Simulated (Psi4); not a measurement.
# B2PLYP/def2-QZVPD (density fitting, core potential, density fitting for correlation, sweep point 6) run of FRb (RbF)

Aim: the vertical ionisation energy of FRb (RbF) at B2PLYP/def2-QZVPD (density fitting, core potential, density fitting for correlation, sweep point 6), from 2 runs. Input form: a Python script.

Program for the calculation: Psi4 1.11.

## Step 1: The structure to begin with

FRb: 2 atoms, total charge 0, spin state singlet. SMILES: `[F][Rb]`. The coordinates come from a PBE0-D4/def2-TZVP relaxation.

Bond lengths: F1–Rb2 2.340 Å.

## Step 2: The energy at B2PLYP/def2-QZVPD (density fitting, core potential, density fitting for correlation, sweep point 6)

Input file run.py:

```python
import psi4

psi4.set_memory(1600000000)
psi4.set_num_threads(1)
psi4.set_output_file('frb.out', False)

m = psi4.geometry("""
0 1
F      0.000000     0.000000    -0.070970
Rb     0.000000     0.000000     2.268560
units angstrom
symmetry c1
""")

psi4.set_options({
    'basis': 'def2-QZVPD',
    'reference': 'rks',
    'puream': True,
    'scf_type': 'df',
    'dft_radial_points': 99,
    'dft_spherical_points': 590,
    'num_frozen_docc': 1,
})

result = psi4.energy('b2plyp')
print(f'b2plyp energy: {result:.10f} Eh')
```

Run with:

```sh
$ python run.py
```

frb.out:

```text
Psi4 1.11 release

   => Loading Basis Set <=

    Name: DEF2-QZVPD
    Role: ORBITAL
    Keyword: BASIS

    !!!  WARNING: ECP capability is in beta. Please check occupations closely.  !!!

         ---------------------------------------------------------
                                   SCF
                              RKS Reference
                        1 Threads,   1525 MiB Core
         ---------------------------------------------------------

  ==> Geometry <==

    Molecular point group: c1
    Full point group: C_inf_v

    Geometry (in Angstrom), charge = 0, multiplicity = 1:

[... 155 lines left out ...]
   @DF-RKS iter   1:  -123.64718362160404   -8.20234e-01   5.40383e-03 DIIS/ADIIS
[... 4 lines left out ...]
   @DF-RKS iter   6:  -123.79183929818431   -9.20786e-06   5.21359e-06 DIIS
[... 33 lines left out ...]
  @DF-RKS Final Energy:  -123.79183970970537
[... 7 lines left out ...]
    Empirical Dispersion Energy =           0.0000000000000000
[... 18 lines left out ...]
 Dipole Z            :         28.8603305          -25.2397745            3.6205560
[... 43 lines left out ...]
	 Correlation Energy        =      -0.5396669155214969 [Eh]
[... 9 lines left out ...]
	 SCS Total Energy          =    -124.3175781352250624 [Eh]
[... 2 lines left out ...]
    B2PLYP Energy Summary
    ---------------------
    DFT Reference Energy                  =  -123.7918397097053713
    Scaled MP2 Correlation                =    -0.1457100671908042
    @Final double-hybrid DFT total energy =  -123.9375497768961765

	total time  =          0 seconds =       0.00 minutes
```

On the terminal:

```text
b2plyp energy: -123.9375497769 Eh
```

Wall time 6.9 s (1 thread of Intel Xeon Platinum 8488C (Sapphire Rapids), shared host); peak memory 0.52 GiB.

## Step 3: The doublet cation at the same level

Input file frb.py:

```python
import psi4

psi4.set_memory('1600 MB')
psi4.set_num_threads(1)
psi4.set_output_file('psi4.out', False)

m = psi4.geometry("""
1 2
F      0.000000     0.000000    -0.070970
Rb     0.000000     0.000000     2.268560
symmetry c1
""")

options = {'reference': 'uks', 'puream': True, 'scf_type': 'df', 'dft_radial_points': 99, 'dft_spherical_points': 590, 'num_frozen_docc': 1, 'maxiter': 100}
psi4.set_options(options)

energy_value, wavefunction = psi4.energy("b2plyp/def2-QZVPD", molecule=m, return_wfn=True)
print('E =', round(energy_value, 9))
```

Run with:

```sh
$ python frb.py
```

psi4.out:

```text
Psi4 1.11 release

   => Loading Basis Set <=

    Name: DEF2-QZVPD
    Role: ORBITAL
    Keyword: BASIS

    !!!  WARNING: ECP capability is in beta. Please check occupations closely.  !!!

         ---------------------------------------------------------
                                   SCF
                              UKS Reference
                        1 Threads,   1525 MiB Core
         ---------------------------------------------------------

  ==> Geometry <==

    Molecular point group: c1
    Full point group: C_inf_v

    Geometry (in Angstrom), charge = 1, multiplicity = 2:

[... 154 lines left out ...]
   @DF-UKS iter SAD:  -122.82694929296935   -1.22827e+02   0.00000e+00
[... 4 lines left out ...]
   @DF-UKS iter   5:  -123.47474755095671   -9.55819e-06   1.29100e-05 DIIS
[... 12 lines left out ...]
   @S^2 Expected:                7.500000000E-01
[... 43 lines left out ...]
  @DF-UKS Final Energy:  -123.47474875572850
[... 7 lines left out ...]
    Empirical Dispersion Energy =           0.0000000000000000
[... 27 lines left out ...]
 Dipole Z            :         25.9349704          -25.2397745            0.6951959
[... 34 lines left out ...]
	 Correlation Energy        =      -0.4287318068219569 [Eh]
[... 9 lines left out ...]
	 SCS Total Energy          =    -123.8982730058674662 [Eh]
[... 2 lines left out ...]
    B2PLYP Energy Summary
    ---------------------
    DFT Reference Energy                  =  -123.4747487557284984
    Scaled MP2 Correlation                =    -0.1157575878419284
    @Final double-hybrid DFT total energy =  -123.5905063435704250

	total time  =          0 seconds =       0.00 minutes
```

On the terminal:

```text
E = -123.590506344
```

Wall time 6.6 s (1 thread of Intel Xeon Platinum 8488C (Sapphire Rapids), shared host); peak memory 0.53 GiB.

## Step 4: Summary of results

Level: B2PLYP/def2-QZVPD (density fitting, core potential, density fitting for correlation, sweep point 6), 1 core orbital frozen.

| quantity | value |
| --- | --- |
| singlet FRb: total energy | -123.93755 Eh |
| singlet FRb: HOMO energy (SCF part's orbitals) | -8.06 eV |
| singlet FRb: LUMO energy (SCF part's orbitals) | -0.74 eV |
| singlet FRb: HOMO–LUMO gap (SCF part's orbitals) | 7.31 eV |
| doublet cation: total energy | -123.59051 Eh |
| doublet cation: HOMO energy (SCF part's orbitals) (highest over α and β) | -20.73 eV |
| doublet cation: LUMO energy (SCF part's orbitals) (lowest over α and β) | -9.63 eV |
| doublet cation: ⟨S²⟩ | 0.753 |
| vertical ionisation energy (to the doublet cation) | 9.444 eV |

In words: Removing an electron at fixed nuclei costs 9.44 eV (911 kJ/mol). The negative HOMO energy of the first species, 8.06 eV, lies 1.39 eV below that difference.
